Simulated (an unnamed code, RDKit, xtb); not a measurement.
# BSiPF3: a search for the lowest isomer

Given the formula BSiPF3 (odd number of electrons) and nothing else, which arrangement of the atoms is the most stable in the gas at 400 K, and what are its properties?

Plan: many cheap relaxations first (GFN2-xTB), then density-functional screening, relaxation at PBE-D3(BJ)/def2-SVP, vibrations and a final energy. The numbers are computed, not measured.

5 further runs of the same task are left out: 1 that didn't finish, 4 set aside as unsound or not needed.

## (1) Possible bonding patterns

A program enumerates the bonding patterns with one Lewis structure each (two rings at most, one unusual centre or charged pair), with their diastereomers. O–O, O–halogen and N–halogen bonds and N–N–N chains are not drawn. That gives 50 candidates.

c051 FB1[Si]=P1(F)F; c067 F/[Si]=P\B(F)F; c073 F/[Si]=P/B(F)F; c115 F/P=B\[Si](F)F; c136 F/P=[Si]\B(F)F; c146 FB1[Si](F)[P@]1F; c150 F/[Si]=B/P(F)F; c172 FB(F)[Si](F)=[P]; c192 B#[P@](F)[Si](F)F; c208 F[P@]1[B][Si]1(F)F; c239 [B]=[Si](F)P(F)F; c276 F/P=B/[Si](F)F; c282 F/[Si]=B\P(F)F; c299 F[B+][Si-](F)(F)=[P]; c313 FB(F)[P@@](F)#[Si]; c350 [B]=P(F)(F)[Si]F; c367 [B]=P[Si](F)(F)F; c378 B#[P@@](F)[Si](F)F; c411 F/B=P/[Si](F)F; c423 F/B=[Si]/P(F)F; c437 F[Si+]1[P][B-]1(F)F; c455 FB1[P][Si]1(F)F; c544 F/B=[P@](/F)=[Si]/F; c547 F/B=P\[Si](F)F; c573 [B]=[Si]=P(F)(F)F; c578 F[B-](F)(F)[Si+]=[P]; c579 F/B=[P@](\F)=[Si]\F; c582 F/B=[Si](\F)[P]F; c591 F/B=[P@@](\F)=[Si]\F; c593 F[B-](F)(F)[P+]#[Si]; c657 F[Si-]1(F)(F)[B+][P]1; c720 F[P+](F)(F)[B-]#[Si]; c724 FB(F)[P@](F)#[Si]; c736 F/B=[Si]\P(F)F; c738 F[P@+]1=[Si][B-]1(F)F; c757 [B+]=[Si-](F)(F)[P]F; c759 F[Si](F)(F)B=[P]; c761 F[B-](=[P])[Si+](F)F; c777 F[B]P(F)(F)=[Si]; c801 F[Si]B(F)[P]F; and 10 more.

Candidates are built by distance geometry, with a force field where one applies, in up to four conformers (letters a to d). 16 starts with atoms placed at random are added, to find patterns that the rules miss.

## (2) Search with GFN2-xTB

All 132 starts are relaxed the same way. One of them, c578a (enumerated, embedded by distance geometry and UFF), in full:

Contents of start.xyz:

```xyz
6
c578a
B     -0.178670     1.930549     0.033434
F      0.901292     2.956357     0.075869
F      0.441302     0.614201     0.255682
F     -0.753614     1.977200    -1.311482
P     -2.880006     2.592782     2.745919
Si    -1.539687     2.301563     1.381763
```

Started as:

```
$ xtb start.xyz --gfn 2 --opt --uhf 1
```

The program printed (excerpt; [...] marks lines left out):

```text
* xtb version 6.7.1
[...]
          :  # basis functions                  36          :
[...]
          :  # electrons                        33          :
[...]
          :  Hamiltonian                  GFN2-xTB          :
[...]
          :  net charge                          0          :
          :  unpaired electrons                  1          :
[...]
   *** convergence criteria satisfied after 18 iterations ***
[...]
   *** GEOMETRY OPTIMIZATION CONVERGED AFTER 27 ITERATIONS ***
[...]
   *** convergence criteria satisfied after 3 iterations ***
[...]
         ::                     SUMMARY                     ::
         :::::::::::::::::::::::::::::::::::::::::::::::::::::
         :: total energy             -19.753887252117 Eh    ::
         :: gradient norm              0.000360284013 Eh/a0 ::
         :: HOMO-LUMO gap              2.151853976683 eV    ::
         ::.................................................::
         :: SCC energy               -19.813181471064 Eh    ::
         :: -> isotropic ES            0.100638045997 Eh    ::
         :: -> anisotropic ES         -0.020247895528 Eh    ::
         :: -> anisotropic XC         -0.023760317561 Eh    ::
         :: -> dispersion             -0.004075785032 Eh    ::
         :: repulsion energy           0.059294218946 Eh    ::
         :: add. restraining           0.000000000000 Eh    ::
         :: total charge               0.000000000000 e     ::
         :::::::::::::::::::::::::::::::::::::::::::::::::::::
[...]
        17        1.1595           -0.3783997             -10.2968 (HOMO)
        18                         -0.2993205              -8.1449 (LUMO)
[...]
     #   Z          covCN         q      C6AA      α(0)
     1   5          3.039     0.598    13.517     6.133
     2   9          0.724    -0.350    12.919     4.245
     3   9          0.756    -0.371    13.170     4.286
     4   9          0.723    -0.344    12.847     4.233
     5  15          0.937     0.055   184.245    25.227
     6  14          1.849     0.413   183.517    28.789
[...]
     #   Z sym  total        # sym  WBO       # sym  WBO       # sym  WBO
 ---------------------------------------------------------------------------
     1   5      3.335 --     4      0.929     2      0.924     3      0.899
                             6      0.490
     2   9      1.019 --     1      0.924
     3   9      0.996 --     1      0.899
     4   9      1.027 --     1      0.929
     5  15      2.442 --     6      2.314
     6  14      2.876 --     5      2.314     1      0.490
 ---------------------------------------------------------------------------
[...]
molecular dipole:
                 x           y           z       tot (Debye)
 q only:       -2.022       0.950       1.504
   full:       -1.143       1.008       0.308       3.952
molecular quadrupole (traceless):
[...]
          | TOTAL ENERGY              -19.753887252117 Eh   |
          | GRADIENT NORM               0.000360284013 Eh/α |
          | HOMO-LUMO GAP               2.151853976683 eV   |
           -------------------------------------------------
[...]
```

## (3) Distinct minima at GFN2-xTB

131 of the 132 relaxations converged; 97 ended on a minimum already found. 34 distinct structures remain, the lowest 22 here:

```csv
label,start,SMILES after,spin,energy (kcal/mol),note
c759b,drawn,F[Si](F)(F)B=[P],doublet,0.0,
c437b,drawn and random,F[Si][P]B(F)F,doublet,1.6,bonds changed
c172b,drawn,FB(F)[Si](F)=[P],doublet,7.2,
c299a,drawn,FB1[P][Si]1(F)F,doublet,12.6,bonds changed
c853,random and drawn,F[B][P][Si](F)F,doublet,12.8,
c593a,drawn,F[B-](F)(F)[P+]#[Si],doublet,13.9,
c578a,drawn,[F][B]([F])([F])[Si][P] ‡,doublet,14.0,
c385,random,F[B][P][Si](F)F,doublet,14.5,
c761b,drawn,[F][B]([P])[Si]([F])[F] ‡,doublet,18.4,
c972a,drawn and random,FB(F)P(F)[Si],doublet,20.1,bonds changed
c115a,drawn and random,F/P=B\[Si](F)F,doublet,22.8,
c136b,drawn,F/P=[Si]\B(F)F,doublet,27.7,
c796,random and drawn,F[Si]B(F)[P]F,doublet,30.7,
c801b,drawn and random,F[Si]B(F)[P]F,doublet,35.3,
c591b,drawn and random,[F][B][P]([F])[Si][F] ‡,doublet,36.2,
c367a,drawn,[B]=P[Si](F)(F)F,doublet,40.2,
c872b,drawn,[F][B][P]([F])[Si][F] ‡,doublet,41.6,
c582b,drawn and random,F/B=[Si](\F)[P]F,doublet,42.5,
c904b,drawn,[F][B][P]([F])[Si][F] ‡,doublet,43.2,
c777b,drawn and random,FB([Si])P(F)F,doublet,43.4,bonds changed
c988c,drawn,F/B=[Si](/F)[P]F,doublet,48.0,
c423a,drawn,F/B=[Si]/P(F)F,doublet,50.7,
```

‡ marks the bonded skeleton alone, with all bonds drawn single: no Lewis structure was assigned that passes a check against the bond lengths.

GFN2-xTB has no spin polarisation, so it can't rank spin states and is rough for open shells.

## (4) Second filter: single points

A choice of the minima (the low ones first, few conformers of a pattern, up to a cap) and the lowest that fell apart get a single point at r2SCAN-D4/def2-SVP on the tight-binding geometry, and one at HF/STO-3G for comparison. The first, c759b:

Contents of input.yaml:

```yaml
crystal:
  periodic: [false, false, false]
  atoms:
    - {symbol: B, position_ang: [-0.586177, -1.270189, -0.233541]}
    - {symbol: F, position_ang: [-3.053260, -0.852907, 1.382321]}
    - {symbol: F, position_ang: [-2.914875, 0.530117, -0.681803]}
    - {symbol: F, position_ang: [-1.522203, 1.104825, 1.299180]}
    - {symbol: P, position_ang: [0.657773, -2.272011, -0.819278]}
    - {symbol: Si, position_ang: [-1.984067, -0.149512, 0.424874]}
basis:
  gaussian:
    orbitals: def2-SVP
magnetization:
  spin_polarized: true
  initial_magnetization: 1
hamiltonian:
  xc: r2scan
  dispersion: d4
scf:
  lower_state_search: off
output: {orbitals: {seedname: orbitals}}
```

Started as:

```
$ dft run input.yaml --threads 2 --pin off --max-ram 4350MiB --events-out events.jsonl --progress --plain --runs-dir runs
```

The program printed (excerpt; [...] marks lines left out):

```text
Warning: RAYON_NUM_THREADS=2 ignored (pool sized by the plan → 2); use --threads N
Functional definition: r2SCAN
  name "r2SCAN"
[...]
1001 factors; their error is unknown
[...]
mean field -25978.23457105 eV, -954.6825118063 hartree, gradient 1.8e-6 eV, S^2 0.756098; 0 other end points of the search recorded, 0 dependent functions left out
reference -25978.23458049 eV, -954.6825121532 hartree; 31, 30 occupied and 61, 62 virtual orbitals, 1001 factors
Total energy: -25978.27559103 eV, -954.6840192626 hartree
Checks for a lower state left out: stability, starts, cluster_reference, orbital_swaps, neighbouring_geometries, increment
```

It took 59 s on 2 threads of Arm Neoverse V2, shared host.

Relative energies in kcal/mol, each column from its lowest structure that stays in one piece:

```csv
label,SMILES,spin,GFN2-xTB,HF/STO-3G,r2SCAN-D4/def2-SVP
c299a,FB1[P][Si]1(F)F,doublet,12.6,50.2,0.0
c437b,F[Si][P]B(F)F,doublet,1.6,0.0,0.3
c172b,FB(F)[Si](F)=[P],doublet,7.2,0.7,7.5
c385,F[B][P][Si](F)F,doublet,14.5,45.9,13.1
c759b,F[Si](F)(F)B=[P],doublet,0.0,58.5,14.8
c853,F[B][P][Si](F)F,doublet,12.8,46.1,15.5
c593a,F[B-](F)(F)[P+]#[Si],doublet,13.9,26.1,27.8
c761b,[F][B]([P])[Si]([F])[F] ‡,doublet,18.4,50.5,30.2
c578a,[F][B]([F])([F])[Si][P] ‡,doublet,14.0,24.9,31.3
c972a,FB(F)P(F)[Si],doublet,20.1,24.6,38.2
c115a,F/P=B\[Si](F)F,doublet,22.8,113.6,66.8
c812,[F][B][F].[F][Si][P] ‡,doublet,61.1,112.0,77.8
```

‡ marks the bonded skeleton alone, with all bonds drawn single: no Lewis structure was assigned that passes a check against the bond lengths.

## (5) A second chance for lost patterns

Some ordinary bonding patterns rearranged or fell apart under GFN2-xTB. Their starts are relaxed at r2SCAN-D4/def2-SVP instead (label ending in r). The first, c146ar:

Contents of input.yaml:

```yaml
crystal:
  periodic: [false, false, false]
  atoms:
    - {symbol: B, position_ang: [-2.111445, 0.367308, 0.468316]}
    - {symbol: F, position_ang: [-2.218112, 1.828795, 0.406738]}
    - {symbol: F, position_ang: [0.153318, -1.418807, 1.215674]}
    - {symbol: F, position_ang: [-1.093387, -1.362079, -1.285955]}
    - {symbol: P, position_ang: [-2.520977, -1.403282, -0.315860]}
    - {symbol: Si, position_ang: [-1.508781, -1.268709, 1.449637]}
basis:
  gaussian:
    orbitals: def2-SVP
output: {orbitals: {seedname: orbitals}}
relax:
  f_tol: 0.01
hamiltonian:
  xc: {name: r2SCAN}
  dispersion: d4
magnetization:
  spin_polarized: true
  initial_magnetization: 1
```

Started as:

```
$ dft run input.yaml --threads 2 --pin off --max-ram 4350MiB --events-out events.jsonl --progress --plain --runs-dir runs
```

The program printed (excerpt; [...] marks lines left out):

```text
Warning: RAYON_NUM_THREADS=2 ignored (pool sized by the plan → 2); use --threads N
[...]
[... 2 set-up lines as earlier in the session ...]
[...]
1001 factors; their error is unknown
[...]
mean field -25975.08834264 eV, -954.5668900449 hartree, gradient 9.9e-6 eV, S^2 0.804392; 5 other end points of the search recorded, 0 dependent functions left out
[...]
reference -25975.08835189 eV, -954.5668903846 hartree; 31, 30 occupied and 61, 62 virtual orbitals, 1001 factors
relax step   1: F+E_penalty+E_count = -25975.12939301 eV  Δ(F+E_penalty+E_count) = +0.000e0 eV  max|allowed force component| = 4.888e0 eV/Å  Δτ_max = 0.0000 Å  (113 SCF iters, accepted)
[...]
relax step   5: F+E_penalty+E_count = -25976.70546589 eV  Δ(F+E_penalty+E_count) = -1.216e-1 eV  max|allowed force component| = 9.106e-1 eV/Å  Δτ_max = 0.1999 Å  (47 SCF iters, accepted)
[...]
1001 factors; their error is unknown
mean field -25976.81566442 eV, -954.6303679494 hartree, gradient 2.1e-5 eV, S^2 0.764111; 1 other end points of the search recorded, 0 dependent functions left out
[...]
reference -25976.81567398 eV, -954.6303683009 hartree; 31, 30 occupied and 61, 62 virtual orbitals, 1001 factors
Total energy: -25976.85537584 eV, -954.6318273173 hartree
Atom 0 at    -1.999299     0.290940     0.494647 Å, force    -0.001627     0.007942    -0.000667 eV/Å
Atom 1 at    -2.194826     1.566848     0.268941 Å, force     0.001902    -0.009726     0.001406 eV/Å
Atom 2 at     0.215302    -1.501553     2.136398 Å, force    -0.001591    -0.000241    -0.001765 eV/Å
Atom 3 at    -1.798905    -1.071638    -1.997924 Å, force    -0.000748    -0.000001     0.001372 eV/Å
Atom 4 at    -2.281245    -1.361366    -0.450232 Å, force     0.003680     0.000298     0.002003 eV/Å
Atom 5 at    -1.240410    -1.180005     1.486721 Å, force    -0.001615     0.001728    -0.002349 eV/Å
Dipole moment:    -0.056768    -0.033804     0.208598 e Å
```

Run time: 2 min. Hardware: 2 threads of Arm Neoverse V2, shared host.

Energies at r2SCAN-D4/def2-SVP after that relaxation, from the lowest structure of the screen (which was not relaxed at this level):

```csv
label,SMILES,spin,energy (kcal/mol)
c146ar,FB1[Si](F)[P@]1F,doublet,47.5
c208ar,FP1[B][Si]1(F)F,doublet,61.9
c051ar,FB1[Si]=P1(F)F,doublet,65.5
c802ar,F[Si]1B=P1(F)F,doublet,99.1
```

## (6) Refinement at PBE-D3(BJ)/def2-SVP

6 candidates are relaxed at PBE-D3(BJ)/def2-SVP (chosen among the lowest in one piece). The first, c299a:

Contents of input.yaml:

```yaml
crystal:
  periodic: [false, false, false]
  atoms:
    - {symbol: B, position_ang: [-2.085413, -0.122750, -0.769192]}
    - {symbol: F, position_ang: [-2.616609, 1.003340, -1.207500]}
    - {symbol: F, position_ang: [0.182713, -0.404329, 1.536063]}
    - {symbol: F, position_ang: [-1.967406, -1.113645, 2.320434]}
    - {symbol: P, position_ang: [-1.594596, -1.825457, -0.965548]}
    - {symbol: Si, position_ang: [-1.280615, -0.689164, 0.927272]}
basis:
  gaussian:
    orbitals: def2-SVP
magnetization:
  spin_polarized: true
  initial_magnetization: 1
hamiltonian:
  xc: pbe
  dispersion: d3bj
relax:
  f_tol: 0.003
```

Started as:

```
$ dft run input.yaml --threads 2 --pin off --max-ram 4350MiB --events-out events.jsonl --progress --plain --runs-dir runs
```

The program printed (excerpt; [...] marks lines left out):

```text
Warning: RAYON_NUM_THREADS=2 ignored (pool sized by the plan → 2); use --threads N
[...]
Functional definition: PBE
  name "PBE"
[...]
1001 factors; their error is unknown
[...]
mean field -25967.16198554 eV, -954.2756017941 hartree, gradient 4.8e-5 eV, S^2 0.752435; 1 other end points of the search recorded, 0 dependent functions left out
[...]
reference -25967.16201525 eV, -954.2756028859 hartree; 31, 30 occupied and 61, 62 virtual orbitals, 1001 factors
relax step   1: F+E_penalty+E_count = -25967.30703201 eV  Δ(F+E_penalty+E_count) = +0.000e0 eV  max|allowed force component| = 1.217e0 eV/Å  Δτ_max = 0.0000 Å  (50 SCF iters, accepted)
[...]
relax step   7: F+E_penalty+E_count = -25967.50943238 eV  Δ(F+E_penalty+E_count) = -1.703e-5 eV  max|allowed force component| = 3.942e-3 eV/Å  Δτ_max = 0.0015 Å  (29 SCF iters, accepted)
[...]
1001 factors; their error is unknown
[...]
mean field -25967.36493430 eV, -954.2830600234 hartree, gradient 2.8e-5 eV, S^2 0.752054; 2 other end points of the search recorded, 0 dependent functions left out
[...]
reference -25967.36496464 eV, -954.2830611383 hartree; 31, 30 occupied and 61, 62 virtual orbitals, 1001 factors
Total energy: -25967.50946413 eV, -954.2883713968 hartree
Atom 0 at    -2.095132    -0.066438    -0.745031 Å, force    -0.001030     0.001930    -0.001094 eV/Å
Atom 1 at    -2.640746     1.013046    -1.264702 Å, force     0.000923    -0.001814     0.000896 eV/Å
Atom 2 at     0.240855    -0.367681     1.493112 Å, force    -0.000261    -0.000033     0.000215 eV/Å
Atom 3 at    -2.047756    -1.122903     2.327182 Å, force     0.000302     0.000151     0.000011 eV/Å
Atom 4 at    -1.585251    -1.806765    -0.921782 Å, force     0.000008     0.000055     0.000079 eV/Å
Atom 5 at    -1.233897    -0.801264     0.952750 Å, force     0.000059    -0.000288    -0.000107 eV/Å
Dipole moment:    -0.052719    -0.005264    -0.149422 e Å
```

It took 25 s on 2 threads of Arm Neoverse V2, shared host.

Energy change by step (eV): 0.0000, -0.1446, -0.1916, -0.2005, -0.2022, -0.2024, -0.2024, -0.2024.

After the run. Bond lengths: B1–F2 1.316 Å, B1–P5 1.822 Å, B1–Si6 2.041 Å, F3–Si6 1.629 Å, F4–Si6 1.629 Å, P5–Si6 2.156 Å. Angles: F2–B1–P5 149.4°, F2–B1–Si6 143.0°, P5–B1–Si6 67.6°, B1–P5–Si6 61.0°, B1–Si6–F3 124.2°, B1–Si6–F4 124.2°, B1–Si6–P5 51.4°, F3–Si6–F4 103.0°, F3–Si6–P5 124.1°, F4–Si6–P5 124.1°.

## (7) Ranking at PBE-D3(BJ)/def2-SVP

```
label     spin  r2SCAN-D4/def2-SVP (kcal/mol)  PBE-D3(BJ)/def2-SVP, relaxed (kcal/mol)   time                  note
c437b  doublet                            0.3                                      0.0   34 s                      
c299a  doublet                            0.0                                      0.5   25 s                      
c172b  doublet                            7.5                                      9.7   26 s                      
 c385  doublet                           13.1                                     12.0   49 s                      
 c853  doublet                           15.5                                     12.0   48 s  same minimum as c385
c759b  doublet                           14.8                                     20.4  2 min
```

c437b: Bond lengths: B1–F3 1.340 Å, B1–F4 1.333 Å, B1–P5 1.924 Å, F2–Si6 1.640 Å, P5–Si6 2.122 Å. Angles: F3–B1–F4 116.3°, F3–B1–P5 125.9°, F4–B1–P5 117.8°, B1–P5–Si6 94.3°, F2–Si6–P5 117.9°.

c299a: Bond lengths: B1–F2 1.316 Å, B1–P5 1.822 Å, B1–Si6 2.041 Å, F3–Si6 1.629 Å, F4–Si6 1.629 Å, P5–Si6 2.156 Å. Angles: F2–B1–P5 149.4°, F2–B1–Si6 143.0°, P5–B1–Si6 67.6°, B1–P5–Si6 61.0°, B1–Si6–F3 124.2°, B1–Si6–F4 124.2°, B1–Si6–P5 51.4°, F3–Si6–F4 103.0°, F3–Si6–P5 124.1°, F4–Si6–P5 124.1°.

c172b: Bond lengths: B1–F2 1.326 Å, B1–F3 1.327 Å, B1–Si6 2.023 Å, F4–Si6 1.642 Å, P5–Si6 2.087 Å. Angles: F2–B1–F3 118.4°, F2–B1–Si6 121.7°, F3–B1–Si6 119.9°, B1–Si6–F4 110.0°, B1–Si6–P5 125.2°, F4–Si6–P5 124.8°.

c385: Bond lengths: B1–F3 1.290 Å, B1–P5 1.747 Å, F2–Si6 1.640 Å, F4–Si6 1.661 Å, P5–Si6 2.265 Å. Angles: F3–B1–P5 174.0°, B1–P5–Si6 80.2°, F2–Si6–F4 103.9°, F2–Si6–P5 112.5°, F4–Si6–P5 111.7°.

## (8) Harmonic analysis of the finalists

The lowest few in one piece go on as finalists (c385, c759b drop out). Harmonic vibrations at PBE-D3(BJ)/def2-SVP test each finalist and give the zero-point energy and the thermal terms. The first, c437b:

Contents of input.yaml:

```yaml
crystal:
  periodic: [false, false, false]
  atoms:
    - symbol: B
      position_ang: [-1.259100, -1.704161, -0.401477]
    - symbol: F
      position_ang: [-2.057499, 0.534179, 3.459683]
    - symbol: F
      position_ang: [-1.186450, -2.832450, 0.316849]
    - symbol: F
      position_ang: [-1.076331, -1.829212, -1.716261]
    - symbol: P
      position_ang: [-1.600244, 0.056614, 0.294242]
    - symbol: Si
      position_ang: [-1.753606, -0.594157, 2.308568]
basis:
  gaussian:
    orbitals: def2-SVP
magnetization:
  spin_polarized: true
  initial_magnetization: 1
hamiltonian:
  xc: pbe
  dispersion: d3bj
scf:
  lower_state_search: off
phonons: {}
```

Started as:

```
$ dft run input.yaml --threads 2 --pin off --max-ram 4350MiB --events-out events.jsonl --progress --plain --runs-dir runs
```

The program printed (excerpt; [...] marks lines left out):

```text
Warning: RAYON_NUM_THREADS=2 ignored (pool sized by the plan → 2); use --threads N
[... 2 set-up lines as earlier in the session ...]
[...]
1001 factors; their error is unknown
[...]
mean field -25967.37850939 eV, -954.2835588989 hartree, gradient 3.8e-6 eV, S^2 0.755013; 0 other end points of the search recorded, 0 dependent functions left out
[...]
reference -25967.37854190 eV, -954.2835600937 hartree; 31, 30 occupied and 61, 62 virtual orbitals, 1001 factors
[...]
1001 factors; their error is unknown
mean field -25967.37847805 eV, -954.2835577471 hartree, gradient 1.1e-6 eV, S^2 0.755013; 0 other end points of the search recorded, 0 dependent functions left out
[...]
reference -25967.37851056 eV, -954.2835589419 hartree; 31, 30 occupied and 61, 62 virtual orbitals, 1001 factors
[...]
1001 factors; their error is unknown
[...]
reference -25967.37842539 eV, -954.2835558118 hartree; 31, 30 occupied and 61, 62 virtual orbitals, 1001 factors
Total energy: -25967.53206535 eV, -954.2892019760 hartree
Atom 0 at    -1.259100    -1.704161    -0.401477 Å, force     0.000056    -0.000281     0.000468 eV/Å
Atom 1 at    -2.057499     0.534179     3.459683 Å, force    -0.000159     0.000147     0.000182 eV/Å
Atom 2 at    -1.186450    -2.832450     0.316849 Å, force     0.000193    -0.000483    -0.000210 eV/Å
Atom 3 at    -1.076331    -1.829212    -1.716261 Å, force    -0.000184     0.000019    -0.000448 eV/Å
Atom 4 at    -1.600244     0.056614     0.294242 Å, force     0.000096     0.000393     0.000484 eV/Å
Atom 5 at    -1.753606    -0.594157     2.308568 Å, force    -0.000002     0.000205    -0.000476 eV/Å
Dipole moment:    -0.019055    -0.065395     0.230719 e Å
Vibrations: 36.96 85.13 108.16 212.16 262.07 396.24 536.67 540.01 618.94 860.06 1172.47 1342.56 cm⁻¹, zero-point energy 0.382580 eV
Checks for a lower state left out: stability, starts, cluster_reference, orbital_swaps, neighbouring_geometries, increment
```

Wall time 51 s (2 threads of Arm Neoverse V2, shared host).

## (9) Zero-point energy and free-energy terms

At 400 K and 1 atm, ideal gas, rigid rotor and harmonic oscillator:

```csv
label,SMILES,spin,point group,lowest mode (cm⁻¹),zero-point (kcal/mol),G − E (kcal/mol)
c437b,F[Si][P]B(F)F,doublet,Cs,37,8.8,-22.1
c299a,FB1[P][Si]1(F)F,doublet,Cs,80,8.9,-20.6
c172b,FB(F)[Si](F)=[P],doublet,Cs,43,8.8,-22.1
```

[end of part 1 of 2]
